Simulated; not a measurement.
# HP (SMILES [PH]) at UBLYP/3-21G

Aim: the electronic atomisation energy of HP at UBLYP/3-21G, from 3 runs. 

The calculation is run with an electronic-structure code.

### Step 1. The molecule

The species is HP (2 atoms), typed as a triplet with charge 0. As SMILES, `[PH]`. The shape comes from GFN2-xTB, which is rough for such elements, and wasn't checked as a minimum.

Bond lengths: P1–H2 1.399 Å.

### Step 2. A single-point energy at UBLYP/3-21G

The input, molecule.yaml:

```yaml
crystal:
  periodic: [false, false, false]
  atoms:
    - {symbol: P, position_ang: [0.000000, 0.000000, 0.000000]}
    - {symbol: H, position_ang: [0.000000, 0.000000, 1.399070]}
basis:
  gaussian: {orbitals: 3-21G.json}
magnetization: {spin_polarized: true, initial_magnetization: 2}
hamiltonian: {xc: {name: BLYP}}
accuracy: high
```

The basis set 3-21G is read from a file made from the Basis Set Exchange's data (not shown).

On the command line:

```sh
$ dft run molecule.yaml --threads 1 --pin off --max-ram 2610MiB --events-out events.jsonl --progress --plain --runs-dir runs
```

The log of the run:

```text
Warning: RAYON_NUM_THREADS=1 ignored (pool sized by the plan → 1); use --threads N
Functional definition: BLYP
  name "BLYP"
  parameter beta = 0.0042
  parameter a = 0.04918
  parameter b = 0.132
  parameter c = 0.2533
  parameter d = 0.349
  exchange = b88_x(beta = beta)
  correlation = lyp_c(a = a, b = b, c = c, d = d)
277 factors; integrals over basis functions are off by at most 2.2e-9 eV
mean field evaluation 1: about -9255.1253 eV, gradient 4.3e0 eV
mean field evaluation 2: about -9255.2275 eV, gradient 2.8e0 eV
mean field evaluation 4: about -9255.2797 eV, gradient 1.4e-1 eV
mean field evaluation 8: about -9255.2729 eV, gradient 2.4e-3 eV
mean field -9255.27285477 eV, -340.1250039636 hartree, gradient 6.6e-8 eV, S^2 2.002046; 0 other end points of the search recorded, 0 dependent functions left out
reference -9255.27288527 eV, -340.1250050845 hartree; 9, 7 occupied and 6, 8 virtual orbitals, 277 factors
Total energy: -9255.27288527 eV, -340.1250050845 hartree
```

It took 0.58 s on 1 thread of Arm Neoverse V1, shared host.

### Step 3. The H atom

The input, job.yaml:

```yaml
crystal:
  periodic: [false, false, false]
  atoms:
    - symbol: H
      position_ang: [0.000000, 0.000000, 0.000000]
basis:
  gaussian:
    orbitals: 3-21G.json
magnetization:
  spin_polarized: true
  initial_magnetization: 1
accuracy: high
hamiltonian:
  xc: {name: BLYP}
```

The basis set 3-21G is read from a file made from the Basis Set Exchange's data (not shown).

Run the same way, it converges to -0.49219 Eh (log not shown).

### Step 4. The P atom at the same level

The input, input.yaml:

```yaml
crystal:
  periodic: [false, false, false]
  atoms:
    - symbol: P
      position_ang: [0.000000, 0.000000, 0.000000]
basis:
  gaussian:
    orbitals: 3-21G.json
hamiltonian:
  xc: {name: BLYP}
accuracy: high
magnetization:
  spin_polarized: true
  initial_magnetization: 3
```

The basis set 3-21G is read from a file made from the Basis Set Exchange's data (not shown).

Run the same way, it converges to -339.52461 Eh (log not shown).

### Step 5. What came out

At UBLYP/3-21G:

| quantity | value |
| --- | --- |
| molecule: total energy | -340.12501 Eh |
| molecule: ⟨S²⟩ | 2.002 |
| H atom: total energy | -0.49219 Eh |
| H atom: ⟨S²⟩ | 0.750 |
| P atom: total energy | -339.52461 Eh |
| P atom: ⟨S²⟩ | 3.750 |
| electronic atomisation energy | 2.944 eV |

What this shows: Taking the molecule apart into free atoms costs 2.94 eV (68 kcal/mol), before zero-point energy and without spin-orbit coupling.
